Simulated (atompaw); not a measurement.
**Ca: generating and testing a PAW (atompaw) potential**

Aim: build the potential from the settings below, then test how well it stands in for the atom: scattering, ghost states and the plane-wave cutoff that it needs.

Method: atompaw 4.2.0.5, PBE, scalar-relativistic.

## 1. Settings

Typed settings, in words:

```
element                 : calcium (Ca, Z = 20)
type                    : PAW
frozen core             : [Ne]
valence charge          : 10
reference configuration : 3s2 3p6 3d0 4s2 4p0
partial waves           : 3s (bound): rc 1.48 bohr; 4s (bound): rc 1.98 bohr; 3p (bound): rc 1.38 bohr; 4p (bound, empty): rc 1.98 bohr; 3d (bound, empty): rc 1.98 bohr; 3d channel at 0.35 Ry: rc 1.98 bohr
local potential         : troulliermartins scheme with l = 3 at -0.5 Ry, radius 1.52 bohr
core correction         : smooth core density matched at 1.60 bohr
augmentation charge     : besselshape compensation charge, radius 1.94 bohr; PAW radius 1.98 bohr; waves and projectors: custom rrkj gramschmidtortho
```

The nodes and maxima of the atom's own shells, from an earlier all-electron run, set the scale for the radii.

All-electron outer shells of the reference configuration (PBE, scalar-relativistic, ld1.x):

```tsv
shell	level (eV)	outermost node (bohr)	outermost maximum (bohr)
2s	-414.37	0.10	0.30
2p	-334.74	–	0.25
3s	-47.09	0.45	0.99
3p	-28.01	0.42	1.04
4s	-3.77	1.43	3.42
3d	-1.95	–	1.27
4p	-1.40	1.63	4.39
```

## 2. The generation run

Ca.input

```
Ca 20
GGA-PBE scalarrelativistic loggrid 1500 logderivrange -5 5 251
4 4 3 0 0 0
4 1 0
3 2 0
0 0 0
c
c
v
v
c
v
v
v
2
1.98 1.94 1.52 1.60
n
n
y
0.35
n
custom rrkj gramschmidtortho besselshape
3 -0.5 troulliermartins
1.48
1.98
1.38
1.98
1.98
1.98
PWSCFOUT
UPFDX 0.0125d0 UPFXMIN -7.d0 UPFZMESH 20.d0
END
```

Command:

```bash
$ atompaw < Ca.input > Ca.log
```

What the program wrote to the file Ca (summary file):

```text
 Completed calculations for Ca (AE)

 Exchange-correlation type: GGA, Perdew-Burke-Ernzerhof

 Radial integration grid is logarithmic 
 r0 =   4.0659520E-04 h =   8.1319041E-03   n =      1500 rmax =   8.0000000E+01

 Scalar relativistic calculation

 AEatom converged in  37 iterations
   nz     =  20.00
   delta  =       6.539252806094E-17

 All Electron Orbital energies:         
  n  l      occupancy      energy
  1  0      2.0000000E+00 -2.9027626E+02
  2  0      2.0000000E+00 -3.0455690E+01
  3  0      2.0000000E+00 -3.4611813E+00
  4  0      2.0000000E+00 -2.7682465E-01
  2  1      6.0000000E+00 -2.4602824E+01
  3  1      6.0000000E+00 -2.0585563E+00
  4  1      0.0000000E+00 -1.0308635E-01
  3  2      0.0000000E+00 -1.4307243E-01

 Total energy
   Total                    :    -1360.65033886608353

 ---
 Completed calculations for Ca (SC)

 Exchange-correlation type: GGA, Perdew-Burke-Ernzerhof

 Radial integration grid is logarithmic 
 r0 =   4.0659520E-04 h =   8.1319041E-03   n =      1500 rmax =   8.0000000E+01

 Scalar relativistic calculation

 SCatom converged in   1 iterations
   nz     =  20.00
   delta  =       1.811543145425E-17

 Valence Electron Orbital energies:         
  n  l      occupancy      energy
   3  0      2.0000000E+00 -3.4611813E+00
   4  0      2.0000000E+00 -2.7682465E-01
   3  1      6.0000000E+00 -2.0585563E+00
   4  1      0.0000000E+00 -1.0308635E-01
   3  2      0.0000000E+00 -1.4307243E-01

 Total energy
   Total                    :    -1360.65033886278115
   Valence                  :     -133.37902747122905

 PAW parameters: 
       lmax =            2
         rc =    1.9936025897525735     
        irc =         1046
   rc_shape =    1.9455458877703100     
    rc_vloc =    1.5242884872483053     
    rc_core =    1.6005252587649199     
   Vloc: Norm-conserving Troullier-Martins with l= 3;e=  -5.0000E-01
   Projector type: RRKJ pseudization + Gram-Schmidt ortho.
   Bessel compensation charge shape zeroed at   1.9455E+00

 Number of basis functions     6
 No.   n  nodes  l      Energy         Cp coeff         Occ
  1    3    2    0   -0.3461181E+01  0.1000000E+01  0.2000000E+01
  2    4    3    0   -0.2768247E+00 -0.5814655E-01  0.2000000E+01
  3    3    1    1   -0.2058556E+01  0.1000000E+01  0.6000000E+01
  4    4    2    1   -0.1030864E+00 -0.2409564E+00  0.0000000E+00
  5    3    0    2   -0.1430724E+00  0.1000000E+01  0.0000000E+00
  6  999    1    2    0.3500000E+00  0.2050044E-01  0.0000000E+00

 Eigenvalues of overlap operator (in the basis of projectors):
    1        1.31350200E-01
    2        3.49910853E-01
    3        1.16445933E+00
    4        1.58986792E+00
    5        2.54704871E+01
    6        1.98778123E+02

 Orbital leakage outside PAW augmentation regions
   orb  is_core?  %out_of_sphere
   1 0    T          -0.00
   2 0    T           0.00
   3 0    F           4.53
   4 0    F          94.94
   2 1    T           0.00
   3 1    F           9.32
   4 1    F          97.69
   3 2    F          49.47

 Summary of PAW energies
   Total valence energy     :   -133.38375235622308
   Smooth energy            :      5.93507057643159
   One center               :   -139.31882293265468
   Smooth kinetic           :     32.52933062864800
   Vloc energy              :    -23.11555583179173
   Smooth exch-corr         :    -13.22302167289425
   One-center xc            :    -58.73714187161553
```

It took 12 s on 1 thread, shared host.

Partial waves on a coarse radial grid (AE all-electron, PS pseudo):

```
r (bohr)    4s AE    4s PS
   0.076   0.0427   0.0983
   0.152  -0.0823   0.1927
   0.228  -0.1401   0.2796
   0.305  -0.1218   0.3568
   0.381  -0.0594   0.4193
   0.457   0.0187   0.4666
   0.533   0.0941   0.4973
   0.609   0.1567   0.5111
   0.685   0.2024   0.5086
   0.762   0.2304   0.4905
   0.838   0.2410   0.4592
   0.914   0.2368   0.4166
   0.990   0.2203   0.3653
   1.066   0.1940   0.3080
   1.142   0.1603   0.2469
   1.218   0.1214   0.1845
   1.295   0.0785   0.1220
   1.371   0.0342   0.0623
   1.447  -0.0109   0.0058
   1.523  -0.0558  -0.0470
   1.599  -0.0998  -0.0959
   1.675  -0.1423  -0.1411
   1.752  -0.1836  -0.1834
   1.828  -0.2221  -0.2222
   1.904  -0.2583  -0.2584
   1.980  -0.2922  -0.2922
```

## 3. Scattering by logarithmic derivatives

Taken from the files of the generation run. The phase is arctan(r·u′/u) with u = r·R, unwrapped, with energies in Ry. A pole is an energy at which the radial function vanishes at the test radius. The pseudo phase is shifted by a multiple of π to meet the all-electron one at the reference energy. Levels narrower than the energy grid can be missing from the poles. The last column is the largest difference on the grid between −1 and +1 Ry.

```tsv
channel	radius (bohr)	reference (Ry)	poles AE	poles PS	window around the reference with phases within 0.05 rad (Ry)	largest difference near zero (rad)
s	1.99	-0.28	-2.96	-2.96	the whole range	0.001
p	1.99	-0.10	-1.35	-1.35	below 3.0	0.001
d	1.99	-0.14	1.06	1.06	below 4.0	0.000
```

Phases (rad) along the scan:

```
E (Ry)    s AE    s PS    d AE    d PS
 -5.00   1.205   1.206   1.341   1.341
 -4.52   1.091   1.092   1.329   1.328
 -4.04   0.668   0.670   1.313   1.313
 -3.56  -1.070  -1.070   1.294   1.294
 -3.08  -1.530  -1.530   1.270   1.270
 -2.60  -1.656  -1.655   1.238   1.237
 -2.12  -1.722  -1.722   1.192   1.192
 -1.64  -1.771  -1.771   1.120   1.120
 -1.16  -1.816  -1.816   0.987   0.987
 -0.68  -1.864  -1.864   0.658   0.658
 -0.20  -1.920  -1.920  -0.343  -0.343
  0.28  -1.993  -1.993  -1.201  -1.201
  0.76  -2.097  -2.097  -1.481  -1.481
  1.24  -2.261  -2.259  -1.612  -1.612
  1.72  -2.546  -2.536  -1.700  -1.700
  2.20  -3.031  -3.005  -1.776  -1.777
  2.68  -3.612  -3.575  -1.857  -1.860
  3.16  -4.017  -3.985  -1.963  -1.970
  3.64  -4.246  -4.221  -2.126  -2.144
  4.12  -4.381  -4.360  -2.429  -2.484
  4.60  -4.468  -4.449  -3.027  -3.159
```

## 4. Cutoff and ghost test in a Bessel basis

A separate test, outside the generator: the pseudo-atom's Hamiltonian at the reference potential is diagonalised in spherical Bessel functions j_l(qr) that vanish at 20 bohr, with q² up to the cutoff.

All-electron valence levels (Ry): 3s -3.4612, 4s -0.2768, 3p -2.0586, 4p -0.1031, 3d -0.1431. The lowest levels of each channel (Ry) by cutoff; the last column sums, over occupied levels, occupation times the distance from the level at 400 Ry. A positive value at high cutoff is not a bound level.

```
cutoff (Ry)     s #1     s #2     p #1     p #2     d #1    f #1  Σ f·Δε (mRy)
          8  -3.3947  -0.2456  -1.7818  -0.0734   0.0063  0.0958        1856.3
         12  -3.4400  -0.2612  -1.9124  -0.0823  -0.0381  0.0958         950.8
         18  -3.4576  -0.2738  -1.9843  -0.0920  -0.1287  0.0958         459.0
         21  -3.4598  -0.2758  -2.0075  -0.0962  -0.1394  0.0958         311.4
         30  -3.4610  -0.2768  -2.0509  -0.1027  -0.1428  0.0958          46.7
         40  -3.4610  -0.2768  -2.0578  -0.1030  -0.1430  0.0958           4.9
         50  -3.4611  -0.2768  -2.0584  -0.1030  -0.1431  0.0958           1.5
         55  -3.4611  -0.2768  -2.0584  -0.1030  -0.1431  0.0958           1.5
         70  -3.4611  -0.2768  -2.0585  -0.1031  -0.1431  0.0958           0.6
         90  -3.4611  -0.2768  -2.0586  -0.1031  -0.1431  0.0958           0.2
        400  -3.4611  -0.2768  -2.0586  -0.1031  -0.1431  0.0958           0.0
```

The sum stays within 10 mRy from 40 Ry and within 1 mRy from 70 Ry. The sum leaves out empty levels, which can need more. Ghost test: no level below the all-electron spectrum of its channel (s, p, d, f tested).

## 5. Results

```
                                                quantity                                      value
               cutoffs for 10 and 1 mRy, occupied levels                            40 Ry and 70 Ry
                                            bound ghosts                                 none found
largest phase difference near zero energy, channels read                                  0.001 rad
         lowest eigenvalue of the overlap (Bessel basis)                                  0.101 (s)
        share of valence orbitals outside the PAW sphere  3s 5 %, 4s 95 %, 3p 9 %, 4p 98 %, 3d 49 %
                                                UPF file                                    written
```

What this shows: It counts as of middling hardness, with 40 Ry needed at the looser tolerance. The slowest occupied level is 3p: taken alone it needs 40 Ry to come within 1 mRy, against 25 Ry for 4s. No bound ghost shows below the valence levels. Near zero energy the phases of the channels with partial waves agree within 0.001 rad. These are tests on the free atom; a crystal test is still owed.
